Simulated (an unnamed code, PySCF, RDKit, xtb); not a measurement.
# Which structure has the formula BGeSiF?, part 2 of 2

Task: start from the formula BGeSiF, draw up candidate structures, narrow them down in stages, and characterise the one that lies lowest at 298.15 K.

xtb, the unnamed code and PySCF; isolated molecules.

### 11 c810 at CCSD(T)/def2-TZVPP

The input, input.yaml:

```yaml
crystal:
  periodic: [false, false, false]
  atoms:
    - {symbol: B, position_ang: [-0.659290, 0.116376, 0.047407]}
    - {symbol: F, position_ang: [-1.379170, 0.693859, 0.970733]}
    - {symbol: Ge, position_ang: [0.373576, -0.972609, -1.168660]}
    - {symbol: Si, position_ang: [0.129945, 1.244784, -1.700110]}
basis:
  gaussian: {orbitals: def2-TZVPP}
correlation: {method: ccsd_t, frozen_orbitals: {Ge: 9, B: 1, Si: 5, F: 1}}
```

Command:

```bash
$ dft run input.yaml --threads 1 --pin off --max-ram 2610MiB --events-out events.jsonl --progress --plain --runs-dir runs
```

Log (excerpt; [...] marks lines left out):

```text
Warning: RAYON_NUM_THREADS=1 ignored (pool sized by the plan → 1); use --threads N
Functional definition: HF
  name "HF"
[...]
984 factors; integrals over basis functions are off by at most 1.1e-3 eV
[...]
mean field -67713.62873049 eV, -2488.4299578993 hartree, gradient 4.2e-6 eV, S^2 0.000000; 2 other end points of the search recorded, 0 dependent functions left out; unrestricted orbitals would lower it
determinant -67713.62873049 eV, -2488.4299578993 hartree, with singles and doubles -67732.48263321 eV, -2489.1228260449 hartree
determinant -67710.64737898 eV, -2488.3203952522 hartree, with singles and doubles -67729.00964144 eV, -2488.9951959512 hartree
determinant -67710.60960810 eV, -2488.3190071981 hartree, with singles and doubles -67729.55282885 eV, -2489.0151577203 hartree
16 core orbitals not correlated: weight in the atoms' cores, before any rotation towards them, 1.000 or more for the frozen orbitals, at most 0.000 for the correlated occupied ones
reference -67713.62873049 eV, -2488.4299578993 hartree; 14, 14 occupied and 122, 122 virtual orbitals, 984 factors
second order -18.72432132 eV of doubles, -0.00000000 eV of singles
cycle   1  -18.74614228 eV  change    -1.2e0 eV  update   2.5e-2
[...]
cycle  11  -18.78492418 eV  change   -1.3e-5 eV  update   1.8e-5
perturbative correction -1.03523238 eV, -0.0380440884 hartree
Total energy: -67733.44888705 eV, -2489.1583352186 hartree
```

Run time: 81 s. Hardware: 1 thread of Intel Xeon at 2.50GHz (Skylake/Cascade Lake), shared host; peak memory 0.74 GiB.

For c138a, c810 the log finds that unrestricted Hartree-Fock orbitals lie lower, a sign to watch the closed-shell reference there.

### 12 The ranking

Energies in kcal/mol from c138a; G adds the thermal terms to the CCSD(T)/def2-TZVPP energy.

```csv
label,SMILES,spin,PBE-D3(BJ)/def2-SVP,HF/def2-TZVPP,MP2/def2-TZVPP,CCSD(T)/def2-TZVPP,G,share at equilibrium,T1
c138a,[F][B]1[Si][Ge]1 ‡,singlet,0.0,0.0,0.0,0.0,0.0,100.0 %,0.018
c810,[F][B]1[Si][Ge]1 ‡,singlet,8.1,9.6,5.4,6.2,6.0,< 0.1 %,0.017
c810t,[F][B]1[Si][Ge]1 ‡,triplet,11.6,1.2,15.6,13.4,12.7,< 0.1 %,0.022
```

‡ marks the bonded skeleton alone, with all bonds drawn single: no Lewis structure was assigned that passes a check against the bond lengths.

Lowest found: c138a, `[F][B]1[Si][Ge]1` ‡, a singlet of point group Cs. Bond lengths: B1–F2 1.307 Å, B1–Si4 1.859 Å, Ge3–Si4 2.291 Å. Angles: F2–B1–Si4 173.7°, B1–Si4–Ge3 67.8°. A long bond or contact: B1–Ge3 2.343 Å.

```xyz
4

B     0.5070    0.6663   -2.7053
F    -0.2441    1.5759   -2.1436
Ge    0.8584   -1.4200   -1.6990
Si    1.6048   -0.4937   -3.6568
```

‡ marks the bonded skeleton alone, with all bonds drawn single: no Lewis structure was assigned that passes a check against the bond lengths.

### 13 Density, orbitals and dipole (PBE0/def2-TZVPD)

The input, input.yaml:

```yaml
crystal:
  periodic: [false, false, false]
  atoms:
    - symbol: B
      position_ang: [0.506971, 0.666251, -2.705326]
    - symbol: F
      position_ang: [-0.244113, 1.575881, -2.143552]
    - symbol: Ge
      position_ang: [0.858408, -1.419996, -1.698987]
    - symbol: Si
      position_ang: [1.604790, -0.493662, -3.656837]
basis:
  gaussian: {orbitals: def2-TZVPD}
hamiltonian: {xc: {name: PBE0}}
output: {forces: true, orbitals: {seedname: orbitals}}
```

Command:

```bash
$ dft run input.yaml --threads 1 --pin off --max-ram 2610MiB --events-out events.jsonl --progress --plain --runs-dir runs
```

Log (excerpt; [...] marks lines left out):

```text
Warning: RAYON_NUM_THREADS=1 ignored (pool sized by the plan → 1); use --threads N
Functional definition: PBE0
  name "PBE0"
[...]
1084 factors; their error is unknown
[...]
mean field -67775.95950045 eV, -2490.7205714463 hartree, gradient 3.7e-5 eV, S^2 0.000000; 0 other end points of the search recorded, 0 dependent functions left out
[...]
reference -67775.95953343 eV, -2490.7205726583 hartree; 30, 30 occupied and 144, 144 virtual orbitals, 1084 factors
Total energy: -67775.95953343 eV, -2490.7205726583 hartree
Atom 0 at     0.506971     0.666251    -2.705326 Å, force    -0.214976     0.270675     0.151601 eV/Å
Atom 1 at    -0.244113     1.575881    -2.143552 Å, force     0.421741    -0.523933    -0.304700 eV/Å
Atom 2 at     0.858408    -1.419996    -1.698987 Å, force     0.109330     0.200126    -0.336001 eV/Å
Atom 3 at     1.604790    -0.493662    -3.656837 Å, force    -0.316095     0.053132     0.489101 eV/Å
Dipole moment:     0.043786    -0.097699     0.001377 e Å
```

Run time: 15 s. Hardware: 1 thread of Intel Xeon at 2.50GHz (Skylake/Cascade Lake), shared host; peak memory 0.4 GiB.

### 14 Frequencies after a tight-binding relaxation (GFN2-xTB)

The input, start.xyz:

```xyz
4
c138a
B      0.506971     0.666251    -2.705326
F     -0.244113     1.575881    -2.143552
Ge     0.858408    -1.419996    -1.698987
Si     1.604790    -0.493662    -3.656837
```

Command:

```bash
$ xtb start.xyz --gfn 2 --ohess tight
```

Log (excerpt; [...] marks lines left out):

```text
* xtb version 6.7.1
[...]
          :  # basis functions                  28          :
[...]
          :  # electrons                        18          :
[...]
          :  Hamiltonian                  GFN2-xTB          :
[...]
          :  net charge                          0          :
          :  unpaired electrons                  0          :
[...]
   *** convergence criteria satisfied after 25 iterations ***
[...]
   *** GEOMETRY OPTIMIZATION CONVERGED AFTER 11 ITERATIONS ***
[...]
   *** convergence criteria satisfied after 3 iterations ***
[...]
         ::                     SUMMARY                     ::
         :::::::::::::::::::::::::::::::::::::::::::::::::::::
         :: total energy              -9.539483476841 Eh    ::
         :: gradient norm              0.000004303330 Eh/a0 ::
         :: HOMO-LUMO gap              0.867801015024 eV    ::
         ::.................................................::
         :: SCC energy                -9.583211842305 Eh    ::
         :: -> isotropic ES            0.028290450639 Eh    ::
         :: -> anisotropic ES         -0.000452273774 Eh    ::
         :: -> anisotropic XC         -0.004481182914 Eh    ::
         :: -> dispersion             -0.002572206984 Eh    ::
         :: repulsion energy           0.043728365464 Eh    ::
         :: add. restraining           0.000000000000 Eh    ::
         :: total charge               0.000000000002 e     ::
         :::::::::::::::::::::::::::::::::::::::::::::::::::::
[...]
         9        2.0000           -0.2856480              -7.7729 (HOMO)
        10        0.0000           -0.2537570              -6.9051 (LUMO)
[...]
     #   Z          covCN         q      C6AA      α(0)
     1   5 B        2.424     0.192    22.566     8.634
     2   9 F        0.722    -0.297    12.293     4.140
     3  32 Ge       1.693     0.009   258.625    33.626
     4  14 Si       1.901     0.096   198.987    29.980
[...]
molecular dipole:
                 x           y           z       tot (Debye)
 q only:        0.602      -0.826      -0.376
   full:        0.419      -0.532      -0.295       1.878
molecular quadrupole (traceless):
[...]
          | TOTAL ENERGY               -9.539483476783 Eh   |
          | TOTAL ENTHALPY             -9.526716266932 Eh   |
          | TOTAL FREE ENERGY          -9.562737791605 Eh   |
          | GRADIENT NORM               0.000004413545 Eh/α |
[...]
```

### 15 Electronic excitations (TD-PBE0/def2-SVPD)

An in-house driver calls PySCF's response routines at TD-PBE0/def2-SVPD; it has no typed input.

Log:

```text
coarse grid: 24312 points
cycle   1  E = -2490.1804878497  dE = -2.463e-01  |g| = 4.636e-01  |ddm| = 2.923e+00
cycle   2  E = -2490.1058470543  dE =  7.464e-02  |g| = 7.303e-01  |ddm| = 1.369e+00
cycle   3  E = -2490.2123443535  dE = -1.065e-01  |g| = 1.106e-01  |ddm| = 9.142e-01
cycle   4  E = -2490.2171597025  dE = -4.815e-03  |g| = 4.931e-02  |ddm| = 2.689e-01
cycle   5  E = -2490.2181436299  dE = -9.839e-04  |g| = 1.438e-02  |ddm| = 8.313e-02
cycle   6  E = -2490.2181758614  dE = -3.223e-05  |g| = 3.410e-03  |ddm| = 1.858e-02
cycle   7  E = -2490.2181788537  dE = -2.992e-06  |g| = 2.090e-03  |ddm| = 9.641e-03
final grid: 47776 points
cycle   8  E = -2490.2181658906  dE =  6.707e-06  |g| = 4.407e-03  |ddm| = 1.068e-02
cycle   9  E = -2490.2181334288  dE =  3.246e-05  |g| = 9.612e-03  |ddm| = 2.383e-02
cycle  10  E = -2490.2181744532  dE = -4.102e-05  |g| = 5.250e-04  |ddm| = 1.644e-02
cycle  11  E = -2490.2181745158  dE = -6.261e-08  |g| = 7.340e-05  |ddm| = 6.770e-04
cycle  12  E = -2490.2181745182  dE = -2.406e-09  |g| = 2.217e-05  |ddm| = 1.479e-04
cycle  13  E = -2490.2181745184  dE = -1.683e-10  |g| = 8.183e-06  |ddm| = 4.067e-05
converged SCF energy = -2490.2181745184

Static polarisability (au): isotropic 84.745, principal 63.353 80.895 109.988

Singlet excitations
state   eV       nm        f      main configurations
  1   1.5224    814.4   0.00059   H-1->L 1.00
  2   1.6612    746.4   0.00061   H->L 0.99
  3   3.1077    399.0   0.00281   H->L+1 0.99
  4   3.5667    347.6   0.01701   H-1->L+1 0.65, H-2->L 0.31
  5   4.5708    271.3   0.00004   H->L+2 0.99
  6   4.7015    263.7   0.04241   H-2->L 0.44, H-1->L+1 0.21, H->L+4 0.16
  7   5.1568    240.4   0.02673   H-1->L+2 0.57, H->L+3 0.15, H->L+5 0.11
  8   5.2356    236.8   0.00426   H-2->L+1 0.96

Triplet excitations (Tamm-Dancoff, eV): 0.8649 1.1294 2.3139
```

The roots found:

```csv
excited state,energy (eV),strength
1,1.522,0.0006
2,1.661,0.0006
3,3.108,0.0028
4,3.567,0.0170
5,4.571,0.0000
6,4.702,0.0424
7,5.157,0.0267
8,5.236,0.0043
```

### 16 NMR shieldings (GIAO PBE0/pcSseg-1)

An in-house driver calls PySCF's response routines at GIAO PBE0/pcSseg-1; it has no typed input.

Log:

```text
coarse grid: 24312 points
cycle   1  E = -2490.3519364807  dE = -2.938e-01  |g| = 8.838e-01  |ddm| = 2.368e+00
cycle   2  E = -2490.2302520105  dE =  1.217e-01  |g| = 1.100e+00  |ddm| = 1.283e+00
cycle   3  E = -2490.3910766746  dE = -1.608e-01  |g| = 2.518e-01  |ddm| = 1.181e+00
cycle   4  E = -2490.4123683022  dE = -2.129e-02  |g| = 8.922e-02  |ddm| = 5.155e-01
cycle   5  E = -2490.4157314680  dE = -3.363e-03  |g| = 3.930e-02  |ddm| = 1.588e-01
cycle   6  E = -2490.4160249974  dE = -2.935e-04  |g| = 5.974e-03  |ddm| = 3.634e-02
cycle   7  E = -2490.4160287898  dE = -3.792e-06  |g| = 4.363e-03  |ddm| = 1.284e-02
cycle   8  E = -2490.4160364633  dE = -7.674e-06  |g| = 3.647e-04  |ddm| = 5.988e-03
final grid: 47776 points
cycle   9  E = -2490.4160591127  dE =  3.340e-08  |g| = 4.797e-04  |ddm| = 1.042e-03
cycle  10  E = -2490.4160587957  dE =  3.169e-07  |g| = 9.725e-04  |ddm| = 2.073e-03
cycle  11  E = -2490.4160592044  dE = -4.086e-07  |g| = 1.355e-04  |ddm| = 1.533e-03
cycle  12  E = -2490.4160592084  dE = -3.991e-09  |g| = 2.139e-05  |ddm| = 1.491e-04
cycle  13  E = -2490.4160592085  dE = -1.305e-10  |g| = 8.338e-06  |ddm| = 3.456e-05
converged SCF energy = -2490.4160592085

GIAO shielding tensors (ppm)
atom      isotropic    diamagn.    paramagn.     s11        s22        s33       span
  0 B       43.845     200.330    -156.485    -15.705     73.352     73.889     89.595
  1 F      101.438     469.958    -368.520   -110.566     87.185    327.694    438.260
  2 Ge   -2091.853    2760.306   -4852.158  -5901.130  -1964.606   1590.177   7491.307
  3 Si      -7.517     879.000    -886.517   -847.402   -188.149   1013.000   1860.403
```

Isotropic shieldings (absolute, not shifts):

```csv
atoms,shielding (ppm)
B1,43.8
F2,101.4
Ge3,-2091.9
Si4,-7.5
```

### 17 The cation at the same geometry (PBE0/def2-TZVPD)

The input, input.yaml:

```yaml
basis:
  gaussian:
    orbitals: def2-TZVPD
crystal:
  periodic: [false, false, false]
  atoms:
    - {symbol: B, position_ang: [0.506971, 0.666251, -2.705326]}
    - {symbol: F, position_ang: [-0.244113, 1.575881, -2.143552]}
    - {symbol: Ge, position_ang: [0.858408, -1.419996, -1.698987]}
    - {symbol: Si, position_ang: [1.604790, -0.493662, -3.656837]}
hamiltonian:
  xc: pbe0
total_charge: 1
magnetization:
  spin_polarized: true
  initial_magnetization: 1
```

Command:

```bash
$ dft run input.yaml --threads 1 --pin off --max-ram 2610MiB --events-out events.jsonl --progress --plain --runs-dir runs
```

Log:

```text
Warning: RAYON_NUM_THREADS=1 ignored (pool sized by the plan → 1); use --threads N
[... 2 set-up lines as earlier in the session ...]
  parameter a = 0.25
  parameter kappa = 0.804
  parameter beta = 0.06672455060314922
  exchange = (1 - a)*pbe_x(kappa = kappa, mu = beta*pi^2/3) + a*exact_x
  correlation = pbe_c(beta = beta)
1084 factors; their error is unknown
mean field evaluation 1: about -67748.8232 eV, gradient 6.3e1 eV
mean field evaluation 2: about -67401.9442 eV, gradient 1.8e2 eV
mean field evaluation 4: about -67763.5030 eV, gradient 2.5e1 eV
mean field evaluation 8: about -67767.3256 eV, gradient 3.6e-1 eV
mean field evaluation 16: about -67767.5775 eV, gradient 3.8e-3 eV
mean field evaluation 32: about -67767.5775 eV, gradient 3.7e-5 eV
mean field -67767.57747813 eV, -2490.4125378075 hartree, gradient 1.8e-6 eV, S^2 0.759067; 6 other end points of the search recorded, 0 dependent functions left out
reference -67767.57750964 eV, -2490.4125389654 hartree; 30, 29 occupied and 144, 145 virtual orbitals, 1084 factors
Total energy: -67767.57750964 eV, -2490.4125389654 hartree
```

Run time: 93 s. Hardware: 1 thread of Intel Xeon at 2.50GHz (Skylake/Cascade Lake), shared host; peak memory 0.75 GiB.

Difference from the parent: 8.38 eV.

### 18 The anion at the same geometry (PBE0/def2-TZVPD)

The input, input.yaml:

```yaml
crystal:
  periodic: [false, false, false]
  atoms:
    - symbol: B
      position_ang: [0.506971, 0.666251, -2.705326]
    - symbol: F
      position_ang: [-0.244113, 1.575881, -2.143552]
    - symbol: Ge
      position_ang: [0.858408, -1.419996, -1.698987]
    - symbol: Si
      position_ang: [1.604790, -0.493662, -3.656837]
basis:
  gaussian:
    orbitals: def2-TZVPD
hamiltonian:
  xc: {name: PBE0}
scf:
  lower_state_search: off
magnetization:
  spin_polarized: true
  initial_magnetization: 1
total_charge: -1
```

Command:

```bash
$ dft run input.yaml --threads 1 --pin off --max-ram 2610MiB --events-out events.jsonl --progress --plain --runs-dir runs
```

Log (excerpt; [...] marks lines left out):

```text
Warning: RAYON_NUM_THREADS=1 ignored (pool sized by the plan → 1); use --threads N
[... 2 set-up lines as earlier in the session ...]
[...]
1084 factors; their error is unknown
[...]
mean field -67777.67680363 eV, -2490.7836811739 hartree, gradient 6.0e-6 eV, S^2 0.760625; 0 other end points of the search recorded, 0 dependent functions left out
reference -67777.67683700 eV, -2490.7836824002 hartree; 31, 30 occupied and 143, 144 virtual orbitals, 1084 factors
Total energy: -67777.67683700 eV, -2490.7836824002 hartree
Checks for a lower state left out: stability, starts, cluster_reference, orbital_swaps, neighbouring_geometries, increment
```

Wall time 19 s (1 thread of Intel Xeon at 2.50GHz (Skylake/Cascade Lake), shared host); peak memory 0.45 GiB.

Parent less the species with the added electron: 1.72 eV.

### 19 The triplet at the same geometry (PBE0/def2-TZVPD)

The input, input.yaml:

```yaml
crystal:
  periodic: [false, false, false]
  atoms:
    - {symbol: B, position_ang: [0.506971, 0.666251, -2.705326]}
    - {symbol: F, position_ang: [-0.244113, 1.575881, -2.143552]}
    - {symbol: Ge, position_ang: [0.858408, -1.419996, -1.698987]}
    - {symbol: Si, position_ang: [1.604790, -0.493662, -3.656837]}
basis:
  gaussian: {orbitals: def2-TZVPD}
total_charge: 0
magnetization: {spin_polarized: true, initial_magnetization: 2}
hamiltonian: {xc: pbe0}
```

Command:

```bash
$ dft run input.yaml --threads 1 --pin off --max-ram 2610MiB --events-out events.jsonl --progress --plain --runs-dir runs
```

Log (excerpt; [...] marks lines left out):

```text
Warning: RAYON_NUM_THREADS=1 ignored (pool sized by the plan → 1); use --threads N
[... 7 set-up lines as earlier in the session ...]
1084 factors; their error is unknown
mean field evaluation 1: about -67770.9764 eV, gradient 2.8e1 eV
mean field evaluation 2: about -67758.9140 eV, gradient 5.1e1 eV
mean field evaluation 4: about -67774.7160 eV, gradient 4.6e0 eV
mean field evaluation 8: about -67774.8526 eV, gradient 1.8e-1 eV
mean field evaluation 16: about -67775.1011 eV, gradient 2.2e-3 eV
mean field evaluation 32: about -67774.8573 eV, gradient 3.1e0 eV
mean field -67775.10109812 eV, -2490.6890257425 hartree, gradient 1.5e-5 eV, S^2 2.018832; 6 other end points of the search recorded, 0 dependent functions left out
reference -67775.10113324 eV, -2490.6890270330 hartree; 31, 29 occupied and 143, 145 virtual orbitals, 1084 factors
Total energy: -67775.10113324 eV, -2490.6890270330 hartree
```

Wall time 72 s (1 thread of Intel Xeon at 2.50GHz (Skylake/Cascade Lake), shared host); peak memory 0.76 GiB.

It lies 0.86 eV above the singlet.

### 20 Stability of the closed-shell solution (PBE0/def2-SVP)

The input, run.py:

```python
from pyscf import gto, dft

mol = gto.M(
    atom='B 0.506971 0.666251 -2.705326; F -0.244113 1.575881 -2.143552; Ge 0.858408 -1.419996 -1.698987; Si 1.604790 -0.493662 -3.656837',
    verbose=3,
    basis='def2-svp',
    charge=0,
    max_memory=1860,
)

calc0 = dft.RKS(mol)
calc0.xc = 'pbe0'
calc0 = calc0.density_fit(auxbasis='def2-universal-jkfit')
calc0.grids.level = 3
calc0.max_cycle = 100
calc0.kernel()
if not calc0.converged:
    calc0 = calc0.newton().run(calc0.mo_coeff, calc0.mo_occ)

energy = calc0.e_tot
print('E = %.10f Eh' % energy)
mo_i, mo_e, stable_i, stable_e = calc0.stability(internal=True, external=True, return_status=True)
print('stable: internal', stable_i, 'external', stable_e)
```

Command:

```bash
$ OMP_NUM_THREADS=1 python run.py
```

Log:

```text
converged SCF energy = -2490.20988263689
E = -2490.2098826369 Eh
<class 'pyscf.df.df_jk.DFRKS'> wavefunction is stable in the internal stability analysis
<class 'pyscf.df.df_jk.DFRKS'> wavefunction is stable in the real -> complex stability analysis
<class 'pyscf.df.df_jk.DFRKS'> wavefunction is stable in the RHF/RKS -> UHF/UKS stability analysis
stable: internal True external True
```

### 21 Outcome

What follows sums up all 2 parts.

```
                                                      quantity                                                                                value
                                        lowest structure found                                                      [F][B]1[Si][Ge]1 ‡, singlet, Cs
                                                 next finalist                                [F][B]1[Si][Ge]1 ‡, singlet, 6.0 kcal/mol higher in G
                     share at equilibrium, among the finalists                                                                              100.0 %
                                                        funnel  30 starts, 15 minima at GFN2-xTB, 12 screening runs, 2 rescued, 3 relaxed, 3 ranked
harmonic wavenumbers, lowest and highest (PBE-D3(BJ)/def2-SVP)                                                                    131 and 1428 cm⁻¹
                           rotational constants, same geometry                                                         0.1775, 0.0929, 0.06098 cm⁻¹
                               dipole moment (PBE0/def2-TZVPD)                                                                               0.51 D
                                 HOMO energy (PBE0/def2-TZVPD)                                                                             -6.41 eV
                                 LUMO energy (PBE0/def2-TZVPD)                                                                             -3.50 eV
                               HOMO–LUMO gap (PBE0/def2-TZVPD)                                                                              2.92 eV
                         lowest excitation (TD-PBE0/def2-SVPD)                                                                  1.52 eV (f = 0.001)
                  strongest of the states computed, same level                                                                  4.70 eV (f = 0.042)
           lowest triplet excitation, same level, Tamm-Dancoff                                                                              0.86 eV
                                    vertical ionisation energy                                                                              8.38 eV
                                    vertical electron affinity                                                                              1.72 eV
                                 vertical triplet less singlet                                                                             +0.86 eV
```

**Reading.** The lowest structure found is `[F][B]1[Si][Ge]1` ‡. The next finalist is drawn with the same bonds. PBE-D3(BJ)/def2-SVP, HF/def2-TZVPP and MP2/def2-TZVPP already put its bonding pattern lowest among the structures in one piece. One minimum inside the window was never screened. Lowest found is not proven lowest: the search is finite, and each finalist counts with one conformer.

‡ marks the bonded skeleton alone, with all bonds drawn single: no Lewis structure was assigned that passes a check against the bond lengths.
